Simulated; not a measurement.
**W (hcp): from the first guess to the electronic structure**

Aim: bring W (hcp) to zero pressure, then compute its bands, density of states and charges.

This is W in the hcp structure; at room conditions it is bcc.

Method: DFT HSE06, scalar-relativistic, plane waves, PAW (the target; the first runs use scalar-relativistic PBE).

**1. The structure to begin with**

The structure is hexagonal, space group P6_3/mmc (No. 194). The conventional cell has a = 2.815 Å, b = 2.815 Å, c = 4.598 Å, α = 90.00°, β = 90.00°, γ = 120.00°. W (site symmetry -6m2) is surrounded by 12 W at 2.82 Å.

Coordinates:

```cif
data_structure
_symmetry_space_group_name_H-M 'P6_3/mmc'
_symmetry_Int_Tables_number 194
_cell_length_a 2.8150
_cell_length_b 2.8150
_cell_length_c 4.5979
_cell_angle_alpha 90.000
_cell_angle_beta 90.000
_cell_angle_gamma 120.000
_cell_volume 31.55
loop_
_atom_site_label
_atom_site_type_symbol
_atom_site_symmetry_multiplicity
_atom_site_Wyckoff_symbol
_atom_site_fract_x
_atom_site_fract_y
_atom_site_fract_z
_atom_site_occupancy
W1 W 2 d 0.33333 0.66667 0.75000 1
```

**2. Relaxing cell and atoms (PBE, 8×8×4 mesh)**

File input.yaml:

```yaml
crystal:
  lattice:
    - [2.8150416393, 0.0, 0.0]
    - [-1.4075208196, 2.4378975723, 0.0]
    - [0.0, 0.0, 4.5979013441]
  atoms:
    - { symbol: W, position: [0.3333333333, 0.6666666667, 0.75] }
    - { symbol: W, position: [0.6666666667, 0.3333333333, 0.25] }
basis:
  ecutwfc: 420
  ecutrho_ratio: 4
kpoints:
  mp_grid: { grid: [8, 8, 4] }
hamiltonian:
  xc: pbe
scf:
  occupations: { method: gaussian, width: 0.05 }
output:
  forces: true
  stress: true
  eigenvalues: true
relax:
  f_tol: 0.03
  max_steps: 60
  cell: { stress_tol: 0.3 }
```

Log:

```text
Warning: RAYON_NUM_THREADS=4 ignored (pool sized by the plan → 4); use --threads N
Engine: dft, aarch64-unknown-linux-gnu
Pseudopotentials: kind: paw
Pseudopotential: W, paw, valence charge 14, recommended cutoff 420 eV (normal), W.paw
Functional definition: PBE
  parameter kappa = 0.804
  parameter beta = 0.06672455060314922
  exchange = pbe_x(kappa = kappa, mu = beta*pi^2/3)
  correlation = pbe_c(beta = beta)
Crystal: 2 atoms, lattice volume = 31.554 Å³
Basis set: ecut = 420 eV, 615 PW (Γ), exchange–correlation on 40×40×64 points (8 copies of the dense FFT grid, shifted against one another)
Bands: 18, of which v1, the nominal top of the filled ones, is band 14 counted from 1 (13 counted from 0)
Symmetry: 24 space group operations
Space group: P63/mmc (ITA 194), of the structure as read, at distance tolerance 3.2e-5 Å
k-points: 30 of 256
Non-local potential: W, projectors of the file, l = 0: 3, l = 1: 2, l = 2: 2, l = 3: 1
PAW form: soft (Blöchl's): semilocal exchange-correlation on the pseudo side does not see the compensation charge
PAW one-centre angular grid: W, 590 points (default); XC on 64 Gauss nodes
Initial density: superposition of atomic densities (neutral atoms: chi_scale 0, normalization atom), corrected by the library's trained network
Initial wavefunctions: pseudopotential atomic-orbital guess
Functional: x = pbe(κ = 0.804, μ = 0.2195149727645171), c = pbe(β = 0.06672455060314922)
SCF iter   1: F=—  HF=-20768.469886 eV  |F-HF|=—  |Δ(HF+E_count)|=         —  Δρ=9.55e-3  dr2=2.44e-2  ethr=1.77e-3  ⟨swp⟩=5.3  Hψ=2339  notcnv=0
preconditioner: auto → none  [metal: Δε(μ)=0.022 eV  Ē_g=5.441 eV  σ=0.050 eV  W_gap=0.24  n_scr=8 (ndim 8)  ℏωp=22.9 eV  f_vac=0.000  D(μ)=3.23/eV (n_scr^D=36)  sad-step TF]
SCF iter   2: F=—  HF=-20768.465812 eV  |F-HF|=—  |Δ(HF+E_count)|=   4.07e-3  Δρ=6.00e-3  dr2=9.97e-3  ethr=8.71e-5  ⟨swp⟩=1.0  Hψ=781  notcnv=0
SCF iter   3: F=—  HF=-20768.462974 eV  |F-HF|=—  |Δ(HF+E_count)|=   2.84e-3  Δρ=3.40e-4  dr2=1.97e-5  ethr=3.56e-5  ⟨swp⟩=2.0  Hψ=827  notcnv=0  defer=1
SCF iter   4: F=—  HF=-20768.462955 eV  |F-HF|=—  |Δ(HF+E_count)|=   1.96e-5  Δρ=1.07e-4  dr2=2.87e-6  ethr=7.05e-8  ⟨swp⟩=2.0  Hψ=952  notcnv=0  defer=1
iter 5 did not close the SCF: its close was put off for the readings that it lacked (scf_convergence_deferred on its scf_iter line)
SCF iter   5: F=-20768.462954 eV  HF=-20768.462954 eV  |F-HF|=2.45e-8  |Δ(HF+E_count)|=   7.88e-7  Δρ=1.86e-5  dr2=4.04e-8  ethr=1.03e-8  ⟨swp⟩=3.0  Hψ=940  notcnv=0  defer=1
SCF iter   6: F=-20768.462954 eV  HF=-20768.462954 eV  |F-HF|=6.69e-10  |Δ(HF+E_count)|=   3.07e-8  Δρ=3.57e-6  dr2=2.45e-9  ethr=1.44e-10  ⟨swp⟩=2.9  Hψ=1940  notcnv=0
SCF 1 converged in 6 iterations: F = -20768.462954 eV  dr2 = 2.45e-9
relax step   1: F+E_penalty+E_count = -20768.46295412 eV  Δ(F+E_penalty+E_count) = +0.000e0 eV  max|allowed force component| = 6.939e-18 eV/Å  Δτ_max = 0.0000 Å  P = +11.161 GPa  Ω = 31.554 Å³  (6 SCF iters, dr2 threshold 1.00e-7 eV, accepted)
Crystal: 2 atoms, lattice volume = 34.206 Å³
Basis set: ecut = 420 eV, 677 PW (Γ), exchange–correlation on 40×40×64 points (8 copies of the dense FFT grid, shifted against one another)
Initial density: handed on by an earlier stage of this run
Initial wavefunctions: those handed on with the density
iter 1 solved again at ethr=1.40e-4 eV; its pass at ethr=3.10e-3 eV (dr2=3.92e-2 eV) is discarded
SCF iter   1: F=—  HF=-20768.520139 eV  |F-HF|=—  |Δ(HF+E_count)|=         —  Δρ=1.34e-2  dr2=4.00e-2  ethr=1.40e-4  ⟨swp⟩=1.0  Hψ=3152  notcnv=0
preconditioner: auto → none  [insulator: Δε(μ)=0.049 eV  Ē_g=5.025 eV  σ=0.050 eV  W_gap=0.51  n_scr=10 (ndim 8)  ℏωp=22.0 eV  f_vac=0.000  D(μ)=2.67/eV (n_scr^D=34)  ε∞_Penn≈20.2]
SCF iter   2: F=—  HF=-20768.508381 eV  |F-HF|=—  |Δ(HF+E_count)|=   1.18e-2  Δρ=4.72e-3  dr2=2.75e-3  ethr=1.40e-4  ⟨swp⟩=2.3  Hψ=746  notcnv=0
SCF iter   3: F=—  HF=-20768.508123 eV  |F-HF|=—  |Δ(HF+E_count)|=   2.59e-4  Δρ=1.22e-3  dr2=1.45e-4  ethr=9.83e-6  ⟨swp⟩=1.2  Hψ=579  notcnv=0
SCF iter   4: F=—  HF=-20768.508141 eV  |F-HF|=—  |Δ(HF+E_count)|=   1.83e-5  Δρ=5.79e-5  dr2=4.19e-7  ethr=5.17e-7  ⟨swp⟩=1.1  Hψ=542  notcnv=0
iter 5 did not close the SCF: its close was put off for the readings that it lacked (scf_convergence_deferred on its scf_iter line)
SCF iter   5: F=-20768.508141 eV  HF=-20768.508141 eV  |F-HF|=4.32e-8  |Δ(HF+E_count)|=   3.57e-7  Δρ=1.38e-5  dr2=6.03e-8  ethr=1.50e-9  ⟨swp⟩=2.4  Hψ=966  notcnv=0
SCF iter   6: F=-20768.508141 eV  HF=-20768.508141 eV  |F-HF|=1.04e-9  |Δ(HF+E_count)|=   2.21e-8  Δρ=3.06e-6  dr2=2.07e-9  ethr=2.15e-10  ⟨swp⟩=1.9  Hψ=1772  notcnv=0
the search or the solves at the SCF's close seem to have found levels that the self-consistency loop had missed (the run counts 1). By its estimate they hold under 1e-12 electrons; where the run keeps them, the occupations were computed again with them
SCF 2 converged in 6 iterations: F = -20768.508141 eV  dr2 = 2.07e-9
relax step   2: F+E_penalty+E_count = -20768.50814115 eV  Δ(F+E_penalty+E_count) = -4.519e-2 eV  max|allowed force component| = 3.123e-17 eV/Å  Δτ_max = 0.0000 Å  P = -10.869 GPa  Ω = 34.206 Å³  energy of the carried Pulay correction = -1.061e-3 eV  (6 SCF iters, dr2 threshold 2.00e-7 eV, accepted)
Crystal: 2 atoms, lattice volume = 33.540 Å³
Basis set: ecut = 420 eV, 665 PW (Γ), exchange–correlation on 40×40×64 points (8 copies of the dense FFT grid, shifted against one another)
iter 1 solved again at ethr=1.46e-5 eV; its pass at ethr=3.10e-3 eV (dr2=4.10e-3 eV) is discarded
SCF iter   1: F=—  HF=-20768.597031 eV  |F-HF|=—  |Δ(HF+E_count)|=         —  Δρ=4.08e-3  dr2=4.33e-3  ethr=1.46e-5  ⟨swp⟩=1.2  Hψ=3087  notcnv=0
preconditioner: auto → none  [insulator: Δε(μ)=0.076 eV  Ē_g=5.145 eV  σ=0.050 eV  W_gap=0.55  n_scr=10 (ndim 8)  ℏωp=22.2 eV  f_vac=0.000  D(μ)=2.34/eV (n_scr^D=22)  ε∞_Penn≈19.6]
SCF iter   2: F=—  HF=-20768.595748 eV  |F-HF|=—  |Δ(HF+E_count)|=   1.28e-3  Δρ=1.52e-3  dr2=3.40e-4  ethr=1.46e-5  ⟨swp⟩=2.0  Hψ=652  notcnv=0
SCF iter   3: F=—  HF=-20768.595713 eV  |F-HF|=—  |Δ(HF+E_count)|=   3.59e-5  Δρ=4.02e-4  dr2=1.77e-5  ethr=1.22e-6  ⟨swp⟩=1.4  Hψ=600  notcnv=0
SCF iter   4: F=—  HF=-20768.595731 eV  |F-HF|=—  |Δ(HF+E_count)|=   1.80e-5  Δρ=1.75e-5  dr2=4.22e-8  ethr=6.34e-8  ⟨swp⟩=1.1  Hψ=559  notcnv=0
iter 5 did not close the SCF: its close was put off for the readings that it lacked (scf_convergence_deferred on its scf_iter line)
SCF iter   5: F=-20768.595731 eV  HF=-20768.595731 eV  |F-HF|=1.18e-9  |Δ(HF+E_count)|=   3.69e-8  Δρ=5.16e-6  dr2=4.12e-9  ethr=1.51e-10  ⟨swp⟩=2.4  Hψ=930  notcnv=0
SCF iter   6: F=-20768.595731 eV  HF=-20768.595731 eV  |F-HF|=1.09e-11  |Δ(HF+E_count)|=  2.15e-10  Δρ=5.10e-7  dr2=2.18e-11  ethr=1.47e-11  ⟨swp⟩=1.1  Hψ=1595  notcnv=0
SCF 3 converged in 6 iterations: F = -20768.595731 eV  dr2 = 2.18e-11
relax step   3: F+E_penalty+E_count = -20768.59573059 eV  Δ(F+E_penalty+E_count) = -8.759e-2 eV  max|allowed force component| = 7.401e-17 eV/Å  Δτ_max = 0.0000 Å  P = -5.706 GPa  Ω = 33.540 Å³  energy of the carried Pulay correction = -7.989e-4 eV  (6 SCF iters, dr2 threshold 2.00e-7 eV, accepted)
[... 13 lines left out ...]
relax step   4: F+E_penalty+E_count = -20768.59055547 eV  Δ(F+E_penalty+E_count) = +5.175e-3 eV  max|allowed force component| = 6.708e-17 eV/Å  Δτ_max = 0.0000 Å  P = +3.246 GPa  Ω = 32.827 Å³  energy of the carried Pulay correction = -5.071e-4 eV  (6 SCF iters, dr2 threshold 2.00e-7 eV, rejected (line search))
[... 10 lines left out ...]
relax step   5: F+E_penalty+E_count = -20768.64243338 eV  Δ(F+E_penalty+E_count) = -4.670e-2 eV  max|allowed force component| = 5.551e-17 eV/Å  Δτ_max = 0.0000 Å  P = -0.492 GPa  Ω = 33.013 Å³  energy of the carried Pulay correction = -5.859e-4 eV  (6 SCF iters, accepted)
[... 12 lines left out ...]
relax step   6: F+E_penalty+E_count = -20768.64292474 eV  Δ(F+E_penalty+E_count) = -4.914e-4 eV  max|allowed force component| = 8.327e-17 eV/Å  Δτ_max = 0.0000 Å  P = +0.156 GPa  Ω = 32.916 Å³  energy of the carried Pulay correction = -5.473e-4 eV  (6 SCF iters, dr2 threshold 2.00e-7 eV, accepted)
[... 12 lines left out ...]
relax step   7: F+E_penalty+E_count = -20768.64299274 eV  Δ(F+E_penalty+E_count) = -6.800e-5 eV  max|allowed force component| = 5.089e-17 eV/Å  Δτ_max = 0.0000 Å  P = +0.007 GPa  Ω = 32.922 Å³  energy of the carried Pulay correction = -5.499e-4 eV  (6 SCF iters, dr2 threshold 2.00e-7 eV, accepted)
Basis set: ecut = 420 eV, 665 PW (Γ), exchange–correlation on 40×40×72 points (8 copies of the dense FFT grid, shifted against one another)
Initial wavefunctions: pseudopotential atomic-orbital guess (no wavefunctions were taken with the density)
iter 1 solved again at ethr=3.81e-8 eV; its pass at ethr=3.10e-3 eV (dr2=1.07e-5 eV) is discarded
SCF iter   1: F=—  HF=-20768.643657 eV  |F-HF|=—  |Δ(HF+E_count)|=         —  Δρ=2.83e-4  dr2=1.61e-6  ethr=3.81e-8  ⟨swp⟩=3.1  Hψ=3721  notcnv=0
preconditioner: auto → Kerker (q_TF=auto, 2.656 Å⁻¹)  [metal: Δε(μ)=0.029 eV  Ē_g=5.280 eV  σ=0.050 eV  W_gap=0.30  n_scr=10 (ndim 8)  ℏωp=22.4 eV  f_vac=0.000  D(μ)=2.58/eV (n_scr^D=34)]
SCF iter   2: F=—  HF=-20768.643674 eV  |F-HF|=—  |Δ(HF+E_count)|=   1.76e-5  Δρ=1.47e-4  dr2=4.43e-7  ethr=5.75e-9  ⟨swp⟩=1.0  Hψ=540  notcnv=0
SCF iter   3: F=—  HF=-20768.643681 eV  |F-HF|=—  |Δ(HF+E_count)|=   7.10e-6  Δρ=4.87e-6  dr2=2.19e-9  ethr=1.58e-9  ⟨swp⟩=2.7  Hψ=965  notcnv=0
iter 4 did not close the SCF: its close was put off for the readings that it lacked (scf_convergence_deferred on its scf_iter line)
SCF iter   4: F=-20768.643681 eV  HF=-20768.643681 eV  |F-HF|=1.82e-11  |Δ(HF+E_count)|=   1.02e-9  Δρ=4.80e-7  dr2=5.14e-11  ethr=7.81e-12  ⟨swp⟩=2.3  Hψ=840  notcnv=0
iter 5 did not close the SCF: its close was put off for the readings that it lacked (scf_convergence_deferred on its scf_iter line)
SCF iter   5: F=-20768.643681 eV  HF=-20768.643681 eV  |F-HF|=2.18e-11  |Δ(HF+E_count)|=  1.46e-11  Δρ=1.16e-7  dr2=2.87e-12  ethr=1.00e-12  ⟨swp⟩=1.0  Hψ=540  notcnv=0
iter 6 did not close the SCF: its close was put off for the readings that it lacked (scf_convergence_deferred on its scf_iter line)
SCF iter   6: F=-20768.643681 eV  HF=-20768.643681 eV  |F-HF|=0.00e0  |Δ(HF+E_count)|=  1.46e-11  Δρ=1.24e-8  dr2=3.68e-14  ethr=1.00e-12  ⟨swp⟩=1.0  Hψ=540  notcnv=0
iter 7 did not close the SCF: its close was put off for the readings that it lacked (scf_convergence_deferred on its scf_iter line)
SCF iter   7: F=-20768.643681 eV  HF=-20768.643681 eV  |F-HF|=7.28e-12  |Δ(HF+E_count)|=  3.64e-12  Δρ=2.90e-9  dr2=1.87e-15  ethr=1.00e-12  ⟨swp⟩=1.0  Hψ=540  notcnv=0
SCF iter   8: F=-20768.643681 eV  HF=-20768.643681 eV  |F-HF|=1.09e-11  |Δ(HF+E_count)|=    0.00e0  Δρ=3.85e-10  dr2=2.71e-17  ethr=1.00e-12  ⟨swp⟩=1.0  Hψ=1200  notcnv=0
SCF 8 converged in 8 iterations: F = -20768.643681 eV  dr2 = 2.71e-17
relax step   8: F+E_penalty+E_count = -20768.64368127 eV  Δ(F+E_penalty+E_count) = -6.885e-4 eV  max|allowed force component| = 5.551e-17 eV/Å  Δτ_max = 0.0000 Å  P = +0.008 GPa  Ω = 32.922 Å³  stress off target by 6.12e-2 GPa  SCF on the basis re-selected at this cell (its energy is not comparable with the rows above)  (8 SCF iters)
basis re-selected at this cell: Δ(F+E_penalty+E_count) = -6.885e-4 eV, ΔP = +0.000 GPa vs the last step (what re-selecting the basis moved, of the pressure what is left beyond the Pulay correction that the steps carried, after the strain that the cell walked since its last selection, with what the two solves' SCF thresholds leave and, on support functions, any second-order correction that the steps lacked; it is no measure of the basis error at this ecutwfc). The dense FFT grid was sized anew with the basis: this SCF ran on 20×20×36 points, the steps before it on 20×20×32, so part of this shift can come from that change (see relax.cell in the input reference). This SCF's stress stands 6.12e-2 GPa from its target on what of the cell is left free (relax.cell.stress_tol is 3.00e-1 GPa) and its largest allowed force component is 5.55e-17 eV/Å (relax.f_tol is 3.00e-2 eV/Å): within both
SCF converged after 8 iterations
Free energy (F): -20768.643681 eV
Harris-Foulkes:  -20768.643681 eV  (|F-HF|=1.09e-11)
Internal energy: -20768.640451 eV  (E = F + TS)
E sigma→0 (E₀):  -20768.642066 eV
Entropy (-TS):   -0.003230 eV (-1.615 meV/atom)
Fermi energy:    21.433134 eV
--- Per-component energies (eV) ---
  E_band       = -185.505739
  E_kinetic    = 898.676062
  E_local      = -1262.054411  (includes V_loc(G=0)·N_el)
  E_nonlocal   = 1.962833
  E_hartree    = 451.122825
  E_xc         = -532.985756
  E_vxc        = -476.445603  (∫ρ·V_xc dr)
  E_paw        = -17124.991114  (= ΣΔE_a)
  E_vpaw       = -249.890153  (= ΣTr[D̂ρ^β])
  E_aug_tail   = -0.000117  (compensation charges beyond the density's cutoff)
  E_ewald      = -3200.370773
  E_smearing   = -0.003230  (= −TS)
  E_closure    = 0.000000  (closes the sum)
  Σ components = -20768.643681   (vs F -20768.643681, Δ=0.00e0)
--- Forces (eV/Å), atoms counted from 1 ---
  atom   1  W     -0.00000000    -0.00000000     0.00000000
  atom   2  W      0.00000000     0.00000000     0.00000000
  max |Σ_I F_I| component: 1.85e-17 eV/Å
--- Stress (GPa, compression-positive) ---
       -0.019270      -0.000000       0.000000
        0.000000      -0.019270      -0.000000
        0.000000      -0.000000       0.061244
  P = ⅓ Tr σ = 0.0076 GPa (0.076 kbar)
--- Band table (eV; the first three rows and the last of 30) ---
  k-point 0: bands = ["-52.3487", "-52.2793", "-17.1059", "-16.2061", "-16.0033", "-16.0033", "-15.9132", "-15.9132", "12.2598", "15.4229", "19.5917", "20.8967", "20.8967", "20.9860", "21.4602", "21.4602", "23.3738", "23.3738"]
  k-point 1: bands = ["-52.3386", "-52.2895", "-16.9803", "-16.3445", "-15.9902", "-15.9902", "-15.9265", "-15.9265", "12.8305", "15.2105", "19.3716", "19.9868", "20.8482", "20.8482", "21.2610", "21.2610", "23.8729", "23.8729"]
  k-point 2: bands = ["-52.3141", "-52.3141", "-16.6688", "-16.6688", "-15.9584", "-15.9584", "-15.9584", "-15.9584", "14.1865", "14.1865", "19.1665", "19.1665", "20.9447", "20.9447", "20.9447", "20.9447", "24.8458", "24.8458"]
  k-point 29: bands = ["-52.1998", "-52.1998", "-16.9781", "-16.9781", "-16.6522", "-16.6522", "-16.3382", "-16.3382", "17.4006", "17.4006", "18.8094", "18.8094", "19.8881", "19.8881", "22.2202", "22.2202", "25.7235", "25.7235"]
--- Relaxed structure (7 steps of the walk, 6 accepted, 1 SCFs on fresh bases) ---
  F+E_penalty+E_count = -20768.64368127 eV   max|allowed force component| = 5.551e-17 eV/Å   (the final SCF, on the basis selected at the relaxed cell)
  cell:  # Å, volume = 32.9218 Å³
    - [2.7698161242923187, -2.8403778899591128e-11, 3.2912777409632455e-29]
    - [-1.384908062121561, 2.398731127463106, -2.7796078212130573e-18]
    - [-1.6813756063685527e-33, -5.242370591056404e-18, 4.955084144121244]
  atoms:
    - { symbol: W, position: [0.3333333333333333, 0.6666666666666666, 0.7500000000000001] }
    - { symbol: W, position: [0.6666666666666667, 0.3333333333333333, 0.25000000000000006] }
```

It took 2.5 s on 4 threads of an Arm CPU, shared host; peak memory 0.3 GiB.

How the relaxation went:

```tsv
step	energy from step 1 (meV/atom)	largest force component (eV/Å)	pressure (GPa)	volume (Å³/atom)
1	0.0	0.000	11.16	15.777
2	-22.6	0.000	-10.87	17.103
3	-66.4	0.000	-5.71	16.770
4	-63.8	0.000	3.25	16.414
5	-89.7	0.000	-0.49	16.507
6	-90.0	0.000	0.16	16.458
7	-90.0	0.000	0.01	16.461
8	-90.4	0.000	0.01	16.461
```

Step 1 is the start. Step 4 was tried and not accepted. Step 8 repeats the geometry before it on a plane-wave basis chosen anew for the final cell, which shifts the energy by -0.3 meV/atom. The run keeps the 24 symmetry operations that it found, so it can't reach a distortion that breaks them.

This gives: volume 16.461 Å³/atom, pressure 0.01 GPa, a metal on this mesh.

**3. First run at HSE06**

File input.yaml:

```yaml
crystal:
  lattice:
    - [2.7698161243, 0.0, 0.0]
    - [-1.3849080621, 2.3987311275, 0.0]
    - [0.0, 0.0, 4.9550841441]
  atoms:
    - { symbol: W, position: [0.3333333333, 0.6666666667, 0.75] }
    - { symbol: W, position: [0.6666666667, 0.3333333333, 0.25] }
basis:
  ecutwfc: 420
  ecutrho_ratio: 4
kpoints:
  mp_grid: { grid: [8, 8, 4] }
hamiltonian:
  xc: hse06
scf:
  occupations: { method: gaussian, width: 0.05 }
output:
  forces: true
  stress: true
  eigenvalues: true
```

Log, shortened:

```text
Warning: output.stress: scf.convergence.dr2_threshold = 1e-7 eV (the SCF's general default) is looser than the 2e-10 eV advised for a printed stress (1e-10 eV for each atom of the cell: 2). What an SCF threshold leaves in a stress goes as its square root, and in the free energy as the [...]
Warning: output.stress: scf.exx.energy_threshold = 1e-6 eV is looser than the 2e-8 eV advised for a stress under a hybrid functional (1e-8 eV for each atom of the cell: 2). Every SCF of the exchange loop can meet its threshold on dr2 while the loop round them stops early: no threshold on [...]
Warning: RAYON_NUM_THREADS=4 ignored (pool sized by the plan → 4); use --threads N
[...]
[... 1 set-up line as earlier in the session ...]
[...]
Free energy (F): -20770.185785 eV
Frozen-core exchange: fock
[...]
E sigma→0 (E₀):  -20770.185261 eV
Entropy (-TS):   -0.001049 eV (-0.524 meV/atom)
Fermi energy:    21.263587 eV
[...]
--- Forces (eV/Å), atoms counted from 1 ---
  atom   1  W      0.00000000     0.00000000     0.00000000
  atom   2  W     -0.00000000    -0.00000000     0.00000000
[...]
--- Stress (GPa, compression-positive) ---
       -7.266180       0.000000       0.000000
        0.000000      -7.266180       0.000000
        0.000000       0.000000       1.789194
  P = ⅓ Tr σ = -4.2477 GPa (-42.477 kbar)
--- Band table (eV; the first three rows and the last of 30) ---
  k-point 0: bands = ["-56.5418", "-56.4580", "-19.9824", "-18.9077", "-18.6749", "-18.6749", "-18.5851", "-18.5851", "10.8850", "14.3230", "19.0099", "20.3677", "20.8031", "20.8031", "21.4338", "21.4338", "23.9296", "23.9296"]
[...]
```

Run time: 10 s. Hardware: 4 threads of an Arm CPU, shared host; peak memory 1.1 GiB.

In short: volume 16.461 Å³/atom, pressure -4.25 GPa, a metal on this mesh.

(Part 1 of 3 ends here.)
